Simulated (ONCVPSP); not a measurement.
# Pseudopotential generation for erbium: ONCV, LDA (Perdew-Wang 92)

Task: generate the file, and judge it by its errors in other configurations, its logarithmic derivatives, its ghosts and its cutoff.

Method: ONCVPSP 4.0.1.1 (patched build), LDA (Perdew-Wang 92), scalar-relativistic.

## 1. The atom and the settings

The settings as typed:

```
element                 : erbium (Er, Z = 68)
type                    : optimised norm-conserving Vanderbilt (ONCV)
frozen core             : [Kr] 4d10
valence charge          : 22
reference configuration : 4f12 5s2 5p6 6s1.5 (charge +0.5)
partial waves           : 5s+6s: rc 2.35 bohr, ncon 4, nbas 8, qcut 4.2 1/bohr, 2 projectors; 5p: rc 2.35 bohr, ncon 4, nbas 9, qcut 6.2 1/bohr, 2 projectors, debl 3.7 Ha; d scattering state at 0.41 Ha: rc 1.90 bohr, ncon 4, nbas 7, qcut 4.4 1/bohr, 2 projectors, debl 2 Ha; 4f: rc 0.60 bohr, ncon 4, nbas 8, qcut 20.9 1/bohr, 2 projectors, debl 2.5 Ha
local potential         : polynomial inside 0.40 bohr (lpopt 2, dvloc0 3 Ha)
core correction         : not asked for
```

The nodes and maxima of the atom's own shells, from an earlier all-electron run, set the scale for the radii.

All-electron outer shells of the reference configuration (LDA (PZ), scalar-relativistic, ld1.x):

```csv
shell,level (eV),outermost node (bohr),outermost maximum (bohr)
5s,-55.23,0.60,1.11
5p,-29.73,0.65,1.28
6s,-6.58,1.51,3.22
4f,-6.53,–,0.51
5d,-3.86,0.73,2.05
6p,-3.31,1.85,4.34
```

## 2. The generation run

Er.dat reads:

```
# ATOM AND REFERENCE CONFIGURATION
# atsym  z   nc   nv     iexc    psfile
  Er 68.00    9    4  -001012      upf
#
#   n    l    f
    1    0    2.00
    2    0    2.00
    2    1    6.00
    3    0    2.00
    3    1    6.00
    3    2   10.00
    4    0    2.00
    4    1    6.00
    4    2   10.00
    4    3   12.00
    5    0    2.00
    5    1    6.00
    6    0    1.50
#
# PSEUDOPOTENTIAL AND OPTIMIZATION
# lmax
    3
#
#   l,   rc,      ep,       ncon, nbas, qcut
    0    2.35    0.00    4    8    4.20
    1    2.35    0.00    4    9    6.20
    2    1.90    0.41    4    7    4.40
    3    0.60    0.00    4    8   20.90
#
# LOCAL POTENTIAL
# lloc, lpopt,  rc(5),   dvloc0
    4    2    0.40    3.00
#
# VANDERBILT-KLEINMAN-BYLANDER PROJECTORs
# l, nproj, debl
    0    2    2.90
    1    2    3.70
    2    2    2.00
    3    2    2.50
#
# MODEL CORE CHARGE
# icmod, fcfact, rcfact
    0    0.00    0.00
#
# LOG DERIVATIVE ANALYSIS
# epsh1, epsh2, depsh
   -4.00    5.00    0.02
#
# OUTPUT GRID
# rlmax, drl
    6.00    0.01
#
# TEST CONFIGURATIONS
# ncnf
    4
# nvcnf
#   n    l    f
    4
    4    3   12.00
    5    0    2.00
    5    1    6.00
    6    0    2.00
#
    4
    4    3   12.00
    5    0    2.00
    5    1    6.00
    6    0    1.00
#
    4
    4    3   12.00
    5    0    2.00
    5    1    6.00
    6    0    0.00
#
    5
    4    3   12.00
    5    0    2.00
    5    1    6.00
    6    0    1.50
    5    2    0.50
#
```

On the command line:

```
$ oncvpsp.x < Er.dat > Er.out
```

Output in Er.out (without the consistency checks and plot data):

```text
ONCVPSP  (Optimized Norm-Conservinng Vanderbilt PSeudopotential)
scalar-relativistic version 4.0.1.1, modified

#   n    l    f        energy (Ha)
    1    0    2.00    -2.1067891E+03
    2    0    2.00    -3.5406967E+02
    2    1    6.00    -3.1329359E+02
    3    0    2.00    -7.9402840E+01
    3    1    6.00    -6.7000760E+01
    3    2   10.00    -5.1449601E+01
    4    0    2.00    -1.5733925E+01
    4    1    6.00    -1.1653174E+01
    4    2   10.00    -6.1875738E+00
    4    3   12.00    -2.4018838E-01
    5    0    2.00    -2.0298816E+00
    5    1    6.00    -1.0927009E+00
    6    0    1.50    -2.4155773E-01

Reference configufation results
  iterations    35
  all-electron total energy (Ha)   -1.30780135D+04

Begin loop to  construct optimized pseudo wave functions
and semi-local pseudopoentials for all angular momenta

Calculating optimized projector #   1

 for l=   0

    Fraction of norm inside rc  0.982971
    Optimizing pswf for qcut=   4.20 a_B^-1,  ecut=   8.83 Ha
    Residual kinetic energy error=  1.76D-05 Ha

    Energy error per electron        Cutoff
         Ha          eV             Ha
         0.01000     0.27211        3.48
         0.00100     0.02721        4.63
         0.00010     0.00272        5.68
         0.00001     0.00027       15.98

Calculating optimized projector #   2

 for l=   0

    Fraction of norm inside rc  0.111902
    Optimizing pswf for qcut=   4.20 a_B^-1,  ecut=   8.83 Ha
    Residual kinetic energy error=  9.61D-05 Ha

    Energy error per electron        Cutoff
         Ha          eV             Ha
         0.01000     0.27211        2.65
         0.00100     0.02721        4.08
         0.00010     0.00272        8.96
         0.00001     0.00027       35.67

   Wellstate for l =  1  n =  8
     eigenvalue =   2.6073
     asymptotic potential =   3.1073
     half-point radius =  4.2776

Calculating optimized projector #   1

 for l=   1

    Fraction of norm inside rc  0.927312
    Optimizing pswf for qcut=   6.20 a_B^-1,  ecut=  19.19 Ha
    Residual kinetic energy error=  1.57D-08 Ha

    Energy error per electron        Cutoff
         Ha          eV             Ha
         0.01000     0.27211        6.41
         0.00100     0.02721        8.43
         0.00010     0.00272       10.18
         0.00001     0.00027       11.42

Calculating optimized projector #   2

 for l=   1

    Fraction of norm inside rc  0.149865
    Optimizing pswf for qcut=   6.20 a_B^-1,  ecut=  19.19 Ha
    Residual kinetic energy error=  4.29D-06 Ha

    Energy error per electron        Cutoff
         Ha          eV             Ha
         0.01000     0.27211        6.54
         0.00100     0.02721        7.86
         0.00010     0.00272       15.26
         0.00001     0.00027       18.39

WARNING wellstate: moderately localized bound state found for n= 5 l=  2
WARNING scattering state with energy  0.05000000
WARNING will be used for the first projector

   Wellstate for l =  2  n =  6
     eigenvalue =   0.0500
     asymptotic potential =   0.5500
     half-point radius = 14.0533

   Wellstate for l =  2  n =  7
     eigenvalue =   2.0500
     asymptotic potential =   2.5500
     half-point radius =  3.9909

Calculating optimized projector #   1

 for l=   2

    Fraction of norm inside rc  0.081111
    Optimizing pswf for qcut=   4.39 a_B^-1,  ecut=   9.64 Ha
    Residual kinetic energy error=  2.56D-04 Ha

    Energy error per electron        Cutoff
         Ha          eV             Ha
         0.01000     0.27211        5.19
         0.00100     0.02721        8.13
         0.00010     0.00272       11.16
         0.00001     0.00027       32.64

Calculating optimized projector #   2

 for l=   2

    Fraction of norm inside rc  0.113140
    Optimizing pswf for qcut=   4.39 a_B^-1,  ecut=   9.64 Ha
    Residual kinetic energy error=  3.91D-03 Ha

    Energy error per electron        Cutoff
         Ha          eV             Ha
         0.01000     0.27211        8.43
         0.00100     0.02721       11.25
         0.00010     0.00272       19.11
         0.00001     0.00027       34.24

   Wellstate for l =  3  n =  5
     eigenvalue =   2.2598
     asymptotic potential =   2.7598
     half-point radius =  2.0725

Calculating optimized projector #   1

 for l=   3

    Fraction of norm inside rc  0.394461
    Optimizing pswf for qcut=  20.89 a_B^-1,  ecut= 218.22 Ha
    Residual kinetic energy error=  8.53D-03 Ha

    Energy error per electron        Cutoff
         Ha          eV             Ha
         0.01000     0.27211      215.77
         0.00100     0.02721      661.46
         0.00010     0.00272      814.84

Calculating optimized projector #   2

 for l=   3

    Fraction of norm inside rc  0.066472
    Optimizing pswf for qcut=  20.89 a_B^-1,  ecut= 218.22 Ha
    Residual kinetic energy error=  2.07D-03 Ha

    Energy error per electron        Cutoff
         Ha          eV             Ha
         0.01000     0.27211      192.05
         0.00100     0.02721      231.55
         0.00010     0.00272      515.98
         0.00001     0.00027      965.46

Construct Vanderbilt / Kleinmman-Bylander projectors

B matrix Hermiticity error, ll=   0
   1   2    1.6559E-04

  Orthonormal projector coefficients  3.8493E+01  1.1666E+00

B matrix Hermiticity error, ll=   1
   1   2    3.3386E-04

  Orthonormal projector coefficients  2.3250E+01  9.9532E-01

B matrix Hermiticity error, ll=   2
   1   2    7.1340E-05

  Orthonormal projector coefficients  1.2487E+01  7.4158E-01

B matrix Hermiticity error, ll=   3
   1   2    7.6796E-04

  Orthonormal projector coefficients -9.4217E+01 -1.5878E+01

Pseudoatom total energy -194.826080

Diagnostic tests using Vanderbilt-Kleinman-Bylander pseudopotentials
  1 or more projectors used as specified by nproj input data

   l    rcore       rmatch      e in        delta e   norm test  slope test

   0   2.3527850   2.4242206  -2.0298816   0.0000007   1.0001242   1.0001108
   0   2.3527850   2.4242206  -0.2415577   0.0000007   1.0000316   1.0000287

   1   2.3527850   2.4242206  -1.0927009  -0.0000000   1.0000829   1.0000841
   1   2.3527850   2.4242206   2.6072991   0.0000129   1.0001631   1.0001631

   2   1.9083275   1.9662685   0.0500000   0.0000063   1.0001227   1.0001227
   2   1.9083275   1.9662685   2.0500000   0.0000097   1.0002659   1.0002659

   3   0.6015097   0.6197728  -0.2401884   0.0009202   1.0005553   0.9998758
   3   0.6015097   0.6197728   2.2598116   0.0000891   1.0010912   1.0010912

 Testing for bound ghosts
   n   l    E NL Schr. Eq   E Basis Diag.   E Cutoff

       0                      -31.827385     47.95  WARNING - GHOST(-)
   1   0       -2.029881       -2.029226     47.95
   2   0       -0.241557       -0.228884     47.95

       1                      -18.560489     71.68  WARNING - GHOST(-)
   2   1       -1.092701       -1.092568     71.68

       2                       -3.504680     70.67  WARNING - GHOST(-)
   3   2       -0.141877       -0.118349     70.67

   4   3       -0.239268       -0.103301   1071.34

 Testing for highly-localized positive-energy ghosts
       l    <radius>/rc     E Basis Diag.   E Cutoff

       0        0.263365        0.128097     47.95  WARNING - GHOST(+)

Test configuration 0

   n   l     f        eae           eps        diff
   1   0  2.0000-2106.78913611
   2   0  2.0000 -354.06966680
   2   1  6.0000 -313.29358938
   3   0  2.0000  -79.40284004
   3   1  6.0000  -67.00076037
   3   2 10.0000  -51.44960111
   4   0  2.0000  -15.73392539
   4   1  6.0000  -11.65317364
   4   2 10.0000   -6.18757379
   4   3 12.0000   -0.24018838   -0.23926819    9.20D-04
   5   0  2.0000   -2.02988161   -2.02988091    7.01D-07
   5   1  6.0000   -1.09270088   -1.09270091   -3.75D-08
   6   0  1.5000   -0.24155773   -0.24155708    6.53D-07

    Total energies and differences
      AE_ref= -1.30780135D+04  AE_tst= -1.30780135D+04  dif=  0.00D+00
      PS_ref= -1.94826080D+02  PS_tst= -1.94826080D+02  dif=  1.53D-12
      PSP excitation error= -1.53D-12

Test configuration 1

   n   l     f        eae           eps        diff
   1   0  2.0000-2106.67215699
   2   0  2.0000 -353.95307264
   2   1  6.0000 -313.17693370
   3   0  2.0000  -79.28682580
   3   1  6.0000  -66.88473359
   3   2 10.0000  -51.33351785
   4   0  2.0000  -15.61764808
   4   1  6.0000  -11.53680120
   4   2 10.0000   -6.07106520
   4   3 12.0000   -0.12341987   -0.12238562    1.03D-03
   5   0  2.0000   -1.91187319   -1.91219494   -3.22D-04
   5   1  6.0000   -0.97495347   -0.97506978   -1.16D-04
   6   0  2.0000   -0.14648101   -0.14650090   -1.99D-05

    Total energies and differences
      AE_ref= -1.30780135D+04  AE_tst= -1.30781108D+04  dif= -9.72D-02
      PS_ref= -1.94826080D+02  PS_tst= -1.94922823D+02  dif= -9.67D-02
      PSP excitation error= -4.97D-04

Test configuration 2

   n   l     f        eae           eps        diff
   1   0  2.0000-2106.91793409
   2   0  2.0000 -354.19782326
   2   1  6.0000 -313.42182223
   3   0  2.0000  -79.53020368
   3   1  6.0000  -67.12813921
   3   2 10.0000  -51.57705391
   4   0  2.0000  -15.86161857
   4   1  6.0000  -11.78098718
   4   2 10.0000   -6.31555633
   4   3 12.0000   -0.36842163   -0.36769635    7.25D-04
   5   0  2.0000   -2.15957335   -2.15917815    3.95D-04
   5   1  6.0000   -1.22185042   -1.22168377    1.67D-04
   6   0  1.0000   -0.34292440   -0.34288547    3.89D-05

    Total energies and differences
      AE_ref= -1.30780135D+04  AE_tst= -1.30778674D+04  dif=  1.46D-01
      PS_ref= -1.94826080D+02  PS_tst= -1.94680162D+02  dif=  1.46D-01
      PSP excitation error=  1.96D-04

Test configuration 3

   n   l     f        eae           eps        diff
   1   0  2.0000-2107.20402776
   2   0  2.0000 -354.48193810
   2   1  6.0000 -313.70614501
   3   0  2.0000  -79.81203912
   3   1  6.0000  -67.41001563
   3   2 10.0000  -51.85913983
   4   0  2.0000  -16.14437026
   4   1  6.0000  -12.06407169
   4   2 10.0000   -6.59910254
   4   3 12.0000   -0.65246915   -0.65273630   -2.67D-04
   5   0  2.0000   -2.44743578   -2.44614594    1.29D-03
   5   1  6.0000   -1.50755623   -1.50698312    5.73D-04

    Total energies and differences
      AE_ref= -1.30780135D+04  AE_tst= -1.30774203D+04  dif=  5.93D-01
      PS_ref= -1.94826080D+02  PS_tst= -1.94233138D+02  dif=  5.93D-01
      PSP excitation error=  2.55D-04

Test configuration 4

   n   l     f        eae           eps        diff
   1   0  2.0000-2106.66091783
   2   0  2.0000 -353.94084235
   2   1  6.0000 -313.16472485
   3   0  2.0000  -79.27505712
   3   1  6.0000  -66.87295791
   3   2 10.0000  -51.32162398
   4   0  2.0000  -15.60553802
   4   1  6.0000  -11.52457272
   4   2 10.0000   -6.05860844
   4   3 12.0000   -0.11058041   -0.11025929    3.21D-04
   5   0  2.0000   -1.89751514   -1.89832315   -8.08D-04
   5   1  6.0000   -0.96161420   -0.96152578    8.84D-05
   6   0  1.5000   -0.14364632   -0.14369967   -5.33D-05
   5   2  0.5000   -0.03477717   -0.03467915    9.80D-05

    Total energies and differences
      AE_ref= -1.30780135D+04  AE_tst= -1.30780572D+04  dif= -4.36D-02
      PS_ref= -1.94826080D+02  PS_tst= -1.94868827D+02  dif= -4.27D-02
      PSP excitation error= -9.00D-04
```

Wall time 9 s (1 thread of Neoverse-N1, shared host).

The projector energies used in the d channel were 0.050, 2.050 Ha; the program set a typed value aside.

All-electron and pseudo partial waves u(r) = r·R(r), from the program's wave files:

| r (bohr) | 5p AE | 5p PS |
| --- | --- | --- |
| 0.118 | 0.1951 | 0.0207 |
| 0.235 | 0.1062 | 0.0799 |
| 0.353 | -0.3842 | 0.1728 |
| 0.470 | -0.4423 | 0.2882 |
| 0.588 | -0.1781 | 0.4167 |
| 0.705 | 0.1721 | 0.5443 |
| 0.822 | 0.4823 | 0.6611 |
| 0.940 | 0.7108 | 0.7590 |
| 1.058 | 0.8526 | 0.8309 |
| 1.175 | 0.9218 | 0.8735 |
| 1.292 | 0.9375 | 0.8875 |
| 1.410 | 0.9156 | 0.8756 |
| 1.528 | 0.8691 | 0.8419 |
| 1.645 | 0.8086 | 0.7925 |
| 1.763 | 0.7403 | 0.7321 |
| 1.880 | 0.6703 | 0.6668 |
| 1.998 | 0.6007 | 0.5995 |
| 2.115 | 0.5348 | 0.5345 |
| 2.232 | 0.4733 | 0.4732 |
| 2.350 | 0.4163 | 0.4163 |
| 2.468 | 0.3646 | 0.3646 |
| 2.585 | 0.3187 | 0.3186 |
| 2.702 | 0.2777 | 0.2777 |
| 2.820 | 0.2411 | 0.2411 |
| 2.938 | 0.2088 | 0.2088 |
| 3.055 | 0.1808 | 0.1808 |

## 3. Transferability, from the output's test configurations

4 tests are set aside: for configurations with 4f electrons this program's all-electron energy can differ from that of ld1.x by tens of meV, so the printed difference can't be read as the potential's error alone.

## 4. Scattering by logarithmic derivatives

Taken from the files of the generation run. The phase is arctan(r·R′/R) of the radial function R, unwrapped, with energies in Ha. A pole is an energy at which the radial function vanishes at the test radius. The pseudo phase is shifted by a multiple of π to meet the all-electron one at the reference energy. Levels narrower than the energy grid can be missing from the poles. The last column is the largest difference on the grid between −0.5 and +0.5 Ha.

```tsv
channel	radius (bohr)	reference (Ha)	poles AE	poles PS	window around the reference with phases within 0.05 rad (Ha)	largest difference near zero (rad)
s	2.38	-0.24	-1.94, 2.45	-1.94, 0.13, 2.56	below 0.1	3.111
p	2.38	-1.09	-0.86, 3.44	-0.86, 3.43	the whole range	0.005
d	1.93	0.05	1.64	-3.50, 1.64	above -3.5	0.000
f	0.61	-0.24	none	none	the whole range	0.000
```

Phases (rad) along the scan:

| E (Ha) | s AE | s PS | p AE | p PS |
| --- | --- | --- | --- | --- |
| -3.98 | 1.364 | 1.364 | 1.374 | 1.374 |
| -3.50 | 1.338 | 1.338 | 1.353 | 1.353 |
| -3.02 | 1.295 | 1.294 | 1.324 | 1.324 |
| -2.54 | 1.185 | 1.184 | 1.277 | 1.277 |
| -2.06 | -1.244 | -1.244 | 1.184 | 1.184 |
| -1.58 | -1.785 | -1.786 | 0.837 | 0.836 |
| -1.10 | -1.929 | -1.930 | -1.290 | -1.290 |
| -0.62 | -2.158 | -2.159 | -1.696 | -1.696 |
| -0.14 | -2.829 | -2.829 | -1.885 | -1.886 |
| 0.34 | -3.969 | -7.080 | -2.206 | -2.211 |
| 0.82 | -4.392 | -7.521 | -3.250 | -3.264 |
| 1.30 | -4.550 | -7.682 | -4.194 | -4.198 |
| 1.78 | -4.635 | -7.768 | -4.464 | -4.465 |
| 2.26 | -4.693 | -7.825 | -4.578 | -4.578 |
| 2.74 | -4.740 | -7.871 | -4.645 | -4.645 |
| 3.22 | -4.788 | -7.915 | -4.693 | -4.694 |
| 3.70 | -4.846 | -7.965 | -4.734 | -4.735 |
| 4.18 | -4.941 | -8.040 | -4.775 | -4.779 |
| 4.66 | -5.164 | -8.193 | -4.825 | -4.837 |

## 5. Convergence and ghost test

Read off the output, the cutoffs (Ha) at which the residual kinetic energy of the hardest occupied pseudo-wave falls to 1 and 0.1 mHa per electron: 661 Ha and 815 Ha.

The program's own ghost test: GHOST(-) flagged for s at -866.1 eV, p at -505.1 eV, d at -95.4 eV; GHOST(+) flagged for s at 3.5 eV.

Cutoff (Ha) at which the first wave of each channel reaches a given error (Ha per electron):

| error | s | p | d | f |
| --- | --- | --- | --- | --- |
| 1.0e-02 | 3.5 | 6.4 | 5.2 | 215.8 |
| 3.2e-03 | 4.0 | 7.5 | 6.7 | 332.4 |
| 1.0e-03 | 4.6 | 8.4 | 8.1 | 661.5 |
| 3.2e-04 | 5.1 | 9.3 | 9.4 | 737.0 |
| 1.0e-04 | 5.7 | 10.2 | 11.2 | 814.8 |
| 3.2e-05 | 6.9 | 10.8 | 18.2 | 1367.0 |

## 6. Results

| quantity | value |
| --- | --- |
| cutoffs for 1 and 0.1 mHa per electron, occupied waves | 661 Ha and 815 Ha |
| bound ghosts | s at -866.07 eV, p at -505.06 eV, d at -95.37 eV |
| GHOST(+) flags | s at 3 eV |
| largest miss of a reference level | 25 meV (4f) |
| largest phase difference near zero energy, channels read | 3.111 rad |
| projector energies reset by the program | d: 0.050, 2.050 Ha |

**Reading.** A bound ghost (s, p, d) makes it unfit for use: electrons can fall into a state that the atom doesn't have. By its cutoff, 661 Ha for the looser tolerance, it is very hard. At the looser tolerance the 4f wave is the slowest; 5p needs 8 Ha. Near zero energy the largest phase difference among the channels read is 3.11 rad, in the s channel. A step near π is an extra or missing state, not a misfit of shape. The pseudo curves have poles with no partner nearby in the atom's: s at 0.13 Ha, d at -3.50 Ha. At positive energy that is a spurious or a displaced resonance. The program also flags highly localised states, GHOST(+) (s).
